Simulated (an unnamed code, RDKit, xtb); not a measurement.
**Isomers of C5H8AlCl, a sample narrowed down**

A sample of isomers of C5H8AlCl is drawn. Aim: find which of them has the lowest free energy at 298.15 K, then its properties. The sample is small against all isomers, and the most stable one of this formula need not be in it.

The funnel: GFN2-xTB relaxations, single points with a density functional, relaxations at B3LYP-D3(BJ)/def2-SVP, harmonic vibrations (at GFN2-xTB), and a last energy at a higher level. All values are calculated.

## Step 1: Candidates

Isomers were taken from a list of plausible structures; this is a sample, not all of them. That gives 6 candidates.

Candidates are built by distance geometry, with a force field where one applies, in up to four conformers (letters a to d).

## Step 2: First filter: tight binding

All 16 starts are relaxed the same way. One of them, c306d (taken from a list of plausible isomers, embedded by distance geometry and UFF), in full:

Contents of start.xyz:

```xyz
15
c306d
C     -0.213744    -1.972466    -1.328905
C      0.464516    -1.511242    -0.371069
C      1.209021    -0.983327     0.701762
C      1.346532     0.554184     0.565706
C      1.931565     1.241767     1.824122
Al     3.004120    -1.853889     0.636778
Cl     4.347787    -1.646042    -1.062492
H     -0.787520    -2.332280    -2.091992
H      0.746947    -1.266520     1.668850
H      1.951156     0.822676    -0.290901
H      0.357672     0.967294     0.421152
H      2.975254     0.870683     2.004430
H      1.874042     2.289450     1.646663
H      1.252443     0.952753     2.725876
H      3.499677    -2.743504     1.933908
```

Run with:

```sh
xtb start.xyz --gfn 2 --opt
```

The log of the run, shortened:

```text
* xtb version 6.7.1
[...]
          :  # basis functions                  48          :
[...]
          :  # electrons                        38          :
[...]
          :  Hamiltonian                  GFN2-xTB          :
[...]
          :  net charge                          0          :
          :  unpaired electrons                  0          :
[...]
   *** convergence criteria satisfied after 16 iterations ***
[...]
   *** GEOMETRY OPTIMIZATION CONVERGED AFTER 16 ITERATIONS ***
[...]
   *** convergence criteria satisfied after 3 iterations ***
[...]
         ::                     SUMMARY                     ::
         :::::::::::::::::::::::::::::::::::::::::::::::::::::
         :: total energy             -20.393761764323 Eh    ::
         :: gradient norm              0.000960065685 Eh/a0 ::
         :: HOMO-LUMO gap              3.984140054083 eV    ::
         ::.................................................::
         :: SCC energy               -20.702475776936 Eh    ::
         :: -> isotropic ES            0.033168313175 Eh    ::
         :: -> anisotropic ES          0.004319258168 Eh    ::
         :: -> anisotropic XC          0.008817249082 Eh    ::
         :: -> dispersion             -0.010802377199 Eh    ::
         :: repulsion energy           0.308714012614 Eh    ::
         :: add. restraining           0.000000000000 Eh    ::
         :: total charge               0.000000000000 e     ::
         :::::::::::::::::::::::::::::::::::::::::::::::::::::
[...]
        19        2.0000           -0.3663040              -9.9676 (HOMO)
        20                         -0.2198895              -5.9835 (LUMO)
[...]
     #   Z          covCN         q      C6AA      α(0)
     1   6          1.909    -0.128    34.708     9.514
     2   6          2.012    -0.025    31.704     9.094
     3   6          3.710    -0.101    22.575     6.790
     4   6          3.842    -0.049    21.418     6.583
     5   6          3.754    -0.095    22.380     6.746
     6  13          2.568     0.361    94.682    19.917
     7  17          0.769    -0.162   104.047    15.603
     8   1          0.928     0.065     2.140     2.288
     9   1          0.923     0.059     2.213     2.326
    10   1          0.924     0.048     2.349     2.397
    11   1          0.924     0.043     2.415     2.430
    12   1          0.923     0.036     2.507     2.476
    13   1          0.925     0.046     2.369     2.407
    14   1          0.925     0.045     2.387     2.416
[...]
     #   Z sym  total        # sym  WBO       # sym  WBO       # sym  WBO
 ---------------------------------------------------------------------------
     1   6      3.972 --     2      2.840     8      0.971
     2   6      3.979 --     1      2.840     3      1.037
     3   6      3.944 --     2      1.037     4      0.951     9      0.904
                             6      0.887
     4   6      3.997 --     5      1.022    11      0.970    10      0.963
                             3      0.951
     5   6      3.996 --     4      1.022    14      0.983    13      0.982
                            12      0.934
     6  13      3.492 --     7      1.372     3      0.887    15      0.874
     7  17      1.463 --     6      1.372
     8   1      0.995 --     1      0.971
     9   1      0.997 --     3      0.904
    10   1      0.998 --     4      0.963
[...]
molecular dipole:
                 x           y           z       tot (Debye)
 q only:       -0.190       0.466       0.477
   full:       -0.216       0.463       0.358       1.586
molecular quadrupole (traceless):
[...]
          | TOTAL ENERGY              -20.393761764323 Eh   |
          | GRADIENT NORM               0.000960065685 Eh/α |
          | HOMO-LUMO GAP               3.984140054083 eV   |
           -------------------------------------------------
[...]
```

## Step 3: The minima found

16 of the 16 relaxations converged; 2 ended on a minimum already found. 14 distinct structures remain:

```csv
label,start,SMILES after,spin,energy (kcal/mol)
c372a,drawn,C[C]1=CC[CH2][Al]1[Cl],singlet,0.0
c306d,drawn,C#C[C@H](CC)[AlH][Cl],singlet,16.3
c306a,drawn,C#C[C@H](CC)[AlH][Cl],singlet,16.5
c306c,drawn,C#C[C@H](CC)[AlH][Cl],singlet,16.7
c535a,drawn,CC#[C][Al]([Cl])[CH2]C,singlet,16.9
c535b,drawn,CC#[C][Al]([Cl])[CH2]C,singlet,17.8
c911b,drawn,C=[CH][Al]([Cl])[CH]1CC1,singlet,24.0
c911c,drawn,C=[CH][Al]([Cl])[CH]1CC1,singlet,24.5
c911a,drawn,C=[CH][Al]([Cl])[CH]1CC1,singlet,25.4
c028a,drawn,C=[CH][Al]([Cl])[C](=C)C,singlet,26.9
c028b,drawn,C=[CH][Al]([Cl])[C](=C)C,singlet,27.1
c028c,drawn,C=[CH][Al]([Cl])[C](=C)C,singlet,27.9
c445b,drawn,[CH3][AlH]/[CH]=C/C=C/Cl,singlet,61.3
c445a,drawn,[CH3][AlH]/[CH]=C/C=C/Cl,singlet,62.1
```

## Step 4: Screening with a density functional

A choice of the minima (the low ones first, few conformers of a pattern, up to a cap) and the lowest that fell apart get a single point at r2SCAN-D4/def2-SVP on the tight-binding geometry, and one at HF/STO-3G for comparison. The lowest singlets are also tried as triplets at the same geometry (label ending in t). Within 30 kcal/mol but not screened, among others: c306c, c911a, c028c. The first, c372a:

Contents of input.yaml:

```yaml
crystal:
  periodic: [false, false, false]
  atoms:
    - {symbol: C, position_ang: [-0.477657, -1.876572, -1.863921]}
    - {symbol: C, position_ang: [-0.325038, -0.828021, -0.799076]}
    - {symbol: C, position_ang: [0.870584, -0.366881, -0.419130]}
    - {symbol: C, position_ang: [1.072093, 0.705349, 0.626758]}
    - {symbol: C, position_ang: [-0.196600, 1.048515, 1.431336]}
    - {symbol: Al, position_ang: [-1.606715, 0.170667, 0.321113]}
    - {symbol: Cl, position_ang: [-3.629111, 0.235330, 0.358211]}
    - {symbol: H, position_ang: [-1.172473, -1.538863, -2.632401]}
    - {symbol: H, position_ang: [-0.888383, -2.790044, -1.433657]}
    - {symbol: H, position_ang: [0.479040, -2.110887, -2.331690]}
    - {symbol: H, position_ang: [1.793943, -0.722729, -0.870761]}
    - {symbol: H, position_ang: [1.881417, 0.385689, 1.290370]}
    - {symbol: H, position_ang: [1.435369, 1.597447, 0.106113]}
    - {symbol: H, position_ang: [-0.245599, 2.123582, 1.623544]}
    - {symbol: H, position_ang: [-0.129419, 0.583176, 2.422217]}
basis:
  gaussian:
    orbitals: def2-SVP
scf:
  lower_state_search: off
hamiltonian:
  xc: r2scan
  dispersion: d4
```

Run with:

```sh
dft run input.yaml --threads 4 --pin off --max-ram 7830MiB --events-out events.jsonl --progress --plain --runs-dir runs
```

The log of the run, shortened:

```text
Warning: RAYON_NUM_THREADS=4 ignored (pool sized by the plan → 4); use --threads N
Functional definition: r2SCAN
  name "r2SCAN"
[...]
1642 factors; their error is unknown
[...]
mean field -24422.07605196 eV, -897.4947410317 hartree, gradient 8.8e-6 eV, S^2 0.000000; 0 other end points of the search recorded, 0 dependent functions left out
reference -24422.07606455 eV, -897.4947414945 hartree; 34, 34 occupied and 112, 112 virtual orbitals, 1642 factors
Total energy: -24422.17761329 eV, -897.4984733419 hartree
Checks for a lower state left out: stability, starts, cluster_reference, orbital_swaps, neighbouring_geometries, increment
```

Wall time 2.2 s (4 threads of Arm Neoverse V1, shared host); peak memory 0.2 GiB.

Relative energies in kcal/mol, each column from its lowest structure that stays in one piece:

```csv
label,SMILES,spin,GFN2-xTB,HF/STO-3G,r2SCAN-D4/def2-SVP
c372a,C[C]1=CC[CH2][Al]1[Cl],singlet,0.0,0.0,0.0
c535b,CC#[C][Al]([Cl])[CH2]C,singlet,17.8,19.3,18.4
c535a,CC#[C][Al]([Cl])[CH2]C,singlet,16.9,19.4,18.4
c028a,C=[CH][Al]([Cl])[C](=C)C,singlet,26.9,41.5,21.5
c028b,C=[CH][Al]([Cl])[C](=C)C,singlet,27.1,41.6,21.6
c911c,C=[CH][Al]([Cl])[CH]1CC1,singlet,24.5,36.4,25.3
c911b,C=[CH][Al]([Cl])[CH]1CC1,singlet,24.0,36.8,25.4
c306d,C#C[C@H](CC)[AlH][Cl],singlet,16.3,49.6,44.0
c306a,C#C[C@H](CC)[AlH][Cl],singlet,16.5,51.2,44.7
c372at,C[C]1=CC[CH2][Al]1[Cl],triplet,–,–,88.7
c535bt,CC#[C][Al]([Cl])[CH2]C,triplet,–,–,120.5
```

Measured from c372a, GFN2-xTB misplaces c306a by 28 kcal/mol against r2SCAN-D4/def2-SVP, so minima dropped on its energies alone could hide the lowest isomer.

## Step 5: Relaxing the best candidates

3 candidates are relaxed at B3LYP-D3(BJ)/def2-SVP (chosen among the lowest in one piece, one conformer a pattern). The first, c372a:

input.yaml, as its differences from that of step 4:

```diff
@@ -19,8 +19,6 @@
 basis:
-  gaussian:
-    orbitals: def2-SVP
-scf:
-  lower_state_search: off
-hamiltonian:
-  xc: r2scan
-  dispersion: d4
+  gaussian: {orbitals: def2-SVP}
+hamiltonian: {xc: {name: B3LYP}, dispersion: d3bj}
+total_charge: 0
+scf: {lower_state_search: "off"}
+relax: {f_tol: 0.006}
```

Run with:

```sh
dft run input.yaml --threads 4 --pin off --max-ram 7830MiB --events-out events.jsonl --progress --plain --runs-dir runs
```

The log of the run:

```text
Warning: RAYON_NUM_THREADS=4 ignored (pool sized by the plan → 4); use --threads N
The last accepted step is kept in runs//last_step.txt (removed where the run ends without a failure and the disk answers)
Functional definition: B3LYP
  name "B3LYP"
  parameter a0 = 0.2
  parameter ax = 0.72
  parameter ac = 0.81
  exchange = (1 - a0 - ax)*slater_x + ax*b88_x + a0*exact_x
  correlation = (1 - ac)*vwn_rpa_c + ac*lyp_c
these checks for a lower state are left out or cut short: stability, starts, cluster_reference, orbital_swaps, neighbouring_geometries, increment
1610 factors; integrals over basis functions are off by at most 4.0e-4 eV
mean field evaluation 1: about -24414.7375 eV, gradient 6.9e1 eV
mean field evaluation 2: about -24398.6942 eV, gradient 1.0e2 eV
mean field evaluation 4: about -24427.6859 eV, gradient 6.5e0 eV
mean field evaluation 8: about -24427.8171 eV, gradient 7.0e-1 eV
mean field evaluation 16: about -24427.8184 eV, gradient 6.5e-5 eV
mean field -24427.81837029 eV, -897.7057673380 hartree, gradient 7.5e-6 eV, S^2 0.000000; 0 other end points of the search recorded, 0 dependent functions left out
the calculation of the forces begins
reference -24427.81864980 eV, -897.7057776098 hartree; 34, 34 occupied and 112, 112 virtual orbitals, 1610 factors
relax step   1: F+E_penalty+E_count = -24428.50374492 eV  Δ(F+E_penalty+E_count) = +0.000e0 eV  max|allowed force component| = 2.580e0 eV/Å  Δτ_max = 0.0000 Å  (16 SCF iters, accepted)
these checks for a lower state are left out or cut short: stability, starts, cluster_reference, orbital_swaps, neighbouring_geometries, increment
1610 factors; integrals over basis functions are off by at most 4.1e-4 eV
mean field -24427.96864532 eV, -897.7112898435 hartree, gradient 1.3e-6 eV, S^2 0.000000; 0 other end points of the search recorded, 0 dependent functions left out
the calculation of the forces begins
reference -24427.96892729 eV, -897.7113002058 hartree; 34, 34 occupied and 112, 112 virtual orbitals, 1610 factors
relax step   2: F+E_penalty+E_count = -24428.64814606 eV  Δ(F+E_penalty+E_count) = -1.444e-1 eV  max|allowed force component| = 4.102e-1 eV/Å  Δτ_max = 0.0559 Å  (20 SCF iters, accepted)
these checks for a lower state are left out or cut short: stability, starts, cluster_reference, orbital_swaps, neighbouring_geometries, increment
1610 factors; integrals over basis functions are off by at most 4.1e-4 eV
mean field evaluation 32: about -24427.9786 eV, gradient 2.9e-6 eV
mean field -24427.97862005 eV, -897.7116564081 hartree, gradient 2.9e-6 eV, S^2 0.000000; 0 other end points of the search recorded, 0 dependent functions left out
the calculation of the forces begins
reference -24427.97890193 eV, -897.7116667672 hartree; 34, 34 occupied and 112, 112 virtual orbitals, 1610 factors
relax step   3: F+E_penalty+E_count = -24428.65874606 eV  Δ(F+E_penalty+E_count) = -1.060e-2 eV  max|allowed force component| = 6.623e-2 eV/Å  Δτ_max = 0.0305 Å  (19 SCF iters, accepted)
[... from here on, the SCF cycles and remarks between the steps are left out ...]
relax step   4: F+E_penalty+E_count = -24428.66022268 eV  Δ(F+E_penalty+E_count) = -1.477e-3 eV  max|allowed force component| = 4.081e-2 eV/Å  Δτ_max = 0.0218 Å  (20 SCF iters, accepted)
relax step   5: F+E_penalty+E_count = -24428.66231460 eV  Δ(F+E_penalty+E_count) = -2.092e-3 eV  max|allowed force component| = 1.178e-1 eV/Å  Δτ_max = 0.0939 Å  (19 SCF iters, accepted)
relax step   6: F+E_penalty+E_count = -24428.66247146 eV  Δ(F+E_penalty+E_count) = -1.569e-4 eV  max|allowed force component| = 1.720e-1 eV/Å  Δτ_max = 0.0903 Å  (19 SCF iters, accepted)
relax step   7: F+E_penalty+E_count = -24428.66458344 eV  Δ(F+E_penalty+E_count) = -2.112e-3 eV  max|allowed force component| = 1.003e-1 eV/Å  Δτ_max = 0.0199 Å  (20 SCF iters, accepted)
relax step   8: F+E_penalty+E_count = -24428.66571076 eV  Δ(F+E_penalty+E_count) = -1.127e-3 eV  max|allowed force component| = 1.899e-2 eV/Å  Δτ_max = 0.0363 Å  (20 SCF iters, accepted)
relax step   9: F+E_penalty+E_count = -24428.66610316 eV  Δ(F+E_penalty+E_count) = -3.924e-4 eV  max|allowed force component| = 3.211e-2 eV/Å  Δτ_max = 0.0455 Å  (19 SCF iters, accepted)
relax step  10: F+E_penalty+E_count = -24428.66616233 eV  Δ(F+E_penalty+E_count) = -5.917e-5 eV  max|allowed force component| = 6.701e-2 eV/Å  Δτ_max = 0.0466 Å  (19 SCF iters, accepted)
relax step  11: F+E_penalty+E_count = -24428.66635634 eV  Δ(F+E_penalty+E_count) = -1.940e-4 eV  max|allowed force component| = 2.769e-2 eV/Å  Δτ_max = 0.0096 Å  (13 SCF iters, accepted)
relax step  12: F+E_penalty+E_count = -24428.66639789 eV  Δ(F+E_penalty+E_count) = -4.155e-5 eV  max|allowed force component| = 1.059e-2 eV/Å  Δτ_max = 0.0037 Å  (13 SCF iters, accepted)
these checks for a lower state are left out or cut short: stability, starts, cluster_reference, orbital_swaps, neighbouring_geometries, increment
1610 factors; integrals over basis functions are off by at most 4.5e-4 eV
mean field evaluation 96: about -24427.9860 eV, gradient 4.9e-1 eV
mean field -24427.98688535 eV, -897.7119601523 hartree, gradient 1.5e-6 eV, S^2 0.000000; 0 other end points of the search recorded, 0 dependent functions left out
the calculation of the forces begins
reference -24427.98716573 eV, -897.7119704563 hartree; 34, 34 occupied and 112, 112 virtual orbitals, 1610 factors
relax step  13: F+E_penalty+E_count = -24428.66642698 eV  Δ(F+E_penalty+E_count) = -2.909e-5 eV  max|allowed force component| = 5.648e-3 eV/Å  Δτ_max = 0.0122 Å  (13 SCF iters, accepted)
Total energy: -24428.66670737 eV, -897.7369431507 hartree
Atom 0 at    -0.498263    -1.840322    -1.903648 Å, force    -0.000154     0.000321     0.000255 eV/Å
Atom 1 at    -0.319358    -0.837012    -0.798813 Å, force    -0.000758    -0.000867    -0.001349 eV/Å
Atom 2 at     0.891033    -0.357727    -0.425526 Å, force     0.000431     0.005648     0.000826 eV/Å
Atom 3 at     1.103872     0.659269     0.686936 Å, force     0.000880    -0.002952    -0.002657 eV/Å
Atom 4 at    -0.202892     1.118280     1.387978 Å, force    -0.001085    -0.001403    -0.001910 eV/Å
Atom 5 at    -1.526775     0.078937     0.396283 Å, force     0.001762    -0.000339     0.000695 eV/Å
Atom 6 at    -3.631743    -0.021434     0.569599 Å, force     0.000144     0.000220     0.000100 eV/Å
Atom 7 at    -1.147421    -1.442994    -2.702680 Å, force     0.000514    -0.000793     0.000951 eV/Å
Atom 8 at    -0.995083    -2.754758    -1.536779 Å, force     0.000840     0.000451    -0.000342 eV/Å
Atom 9 at     0.460626    -2.136998    -2.362965 Å, force    -0.000808     0.000376     0.000396 eV/Å
Atom 10 at     1.808660    -0.697509    -0.933910 Å, force    -0.000174    -0.001538     0.000191 eV/Å
Atom 11 at     1.810047     0.223247     1.417287 Å, force    -0.000242     0.000056     0.000387 eV/Å
Atom 12 at     1.644928     1.523520     0.259507 Å, force    -0.000722    -0.001165     0.000523 eV/Å
Atom 13 at    -0.348257     2.207631     1.309095 Å, force    -0.000183     0.002817    -0.000479 eV/Å
Atom 14 at    -0.187921     0.893628     2.466662 Å, force    -0.000444    -0.000832     0.002414 eV/Å
Dipole moment:     0.350800     0.030943    -0.013880 e Å
Checks for a lower state left out: stability, starts, cluster_reference, orbital_swaps, neighbouring_geometries, increment
```

Wall time 32 s (4 threads of Arm Neoverse V1, shared host); peak memory 0.39 GiB.

Energy change by step (eV): 0.0000, -0.1444, -0.1550, -0.1565, -0.1586, -0.1587, -0.1608, -0.1620, -0.1624, -0.1624, -0.1626, -0.1627, -0.1627.

After the run. Bond lengths: C1–C2 1.503 Å, C2–C3 1.354 Å, C3–C4 1.522 Å, C4–C5 1.552 Å, C2–Al6 1.930 Å, C5–Al6 1.954 Å, Al6–Cl7 2.114 Å, C1–H8 1.104 Å, C1–H9 1.103 Å, C1–H10 1.104 Å, C3–H11 1.103 Å, C4–H12 1.106 Å, C4–H13 1.106 Å, C5–H14 1.102 Å, C5–H15 1.102 Å. Some angles: C1–C2–C3 123.0°, C1–C2–Al6 134.2°, C3–C2–Al6 102.7°, C2–C3–C4 124.3°, C3–C4–C5 114.2°, C4–C5–Al6 100.6°, C2–Al6–C5 98.2°, C2–Al6–Cl7 130.6°, C5–Al6–Cl7 131.2°, C2–C1–H8 111.2°.

## Step 6: The relaxed candidates

```csv
label,spin,r2SCAN-D4/def2-SVP (kcal/mol),"B3LYP-D3(BJ)/def2-SVP, relaxed (kcal/mol)",time
c372a,singlet,0.0,0.0,32 s
c535b,singlet,18.4,16.0,43 s
c028a,singlet,21.5,17.1,38 s
```

c372a: Bond lengths: C1–C2 1.503 Å, C2–C3 1.354 Å, C3–C4 1.522 Å, C4–C5 1.552 Å, C2–Al6 1.930 Å, C5–Al6 1.954 Å, Al6–Cl7 2.114 Å, C1–H8 1.104 Å, C1–H9 1.103 Å, C1–H10 1.104 Å, C3–H11 1.103 Å, C4–H12 1.106 Å, C4–H13 1.106 Å, C5–H14 1.102 Å, C5–H15 1.102 Å. Some angles: C1–C2–C3 123.0°, C1–C2–Al6 134.2°, C3–C2–Al6 102.7°, C2–C3–C4 124.3°, C3–C4–C5 114.2°, C4–C5–Al6 100.6°, C2–Al6–C5 98.2°, C2–Al6–Cl7 130.6°, C5–Al6–Cl7 131.2°, C2–C1–H8 111.2°.

c535b: Bond lengths: C1–C2 1.456 Å, C2–C3 1.224 Å, C4–C5 1.535 Å, C3–Al6 1.893 Å, C4–Al6 1.951 Å, Al6–Cl7 2.118 Å, C1–H8 1.102 Å, C1–H9 1.102 Å, C1–H10 1.103 Å, C4–H11 1.107 Å, C4–H12 1.107 Å, C5–H13 1.103 Å, C5–H14 1.102 Å, C5–H15 1.102 Å. Some angles: C1–C2–C3 179.8°, C2–C3–Al6 179.2°, C5–C4–Al6 117.2°, C3–Al6–C4 123.4°, C3–Al6–Cl7 117.7°, C4–Al6–Cl7 118.9°, C2–C1–H8 111.2°, C2–C1–H9 111.2°, C2–C1–H10 110.9°, C4–C5–H13 112.0°.

c028a: Bond lengths: C1–C2 1.345 Å, C3–C4 1.347 Å, C3–C5 1.513 Å, C2–Al6 1.938 Å, C3–Al6 1.947 Å, Al6–Cl7 2.124 Å, C1–H8 1.097 Å, C1–H9 1.098 Å, C2–H10 1.100 Å, C4–H11 1.095 Å, C4–H12 1.100 Å, C5–H13 1.104 Å, C5–H14 1.103 Å, C5–H15 1.104 Å. Some angles: C1–C2–Al6 122.3°, C4–C3–C5 121.1°, C4–C3–Al6 118.0°, C5–C3–Al6 120.9°, C2–Al6–C3 125.5°, C2–Al6–Cl7 116.5°, C3–Al6–Cl7 118.0°, C1–C2–H10 116.6°, Al6–C2–H10 121.1°, C2–C1–H8 121.7°.

[end of part 1 of 2]
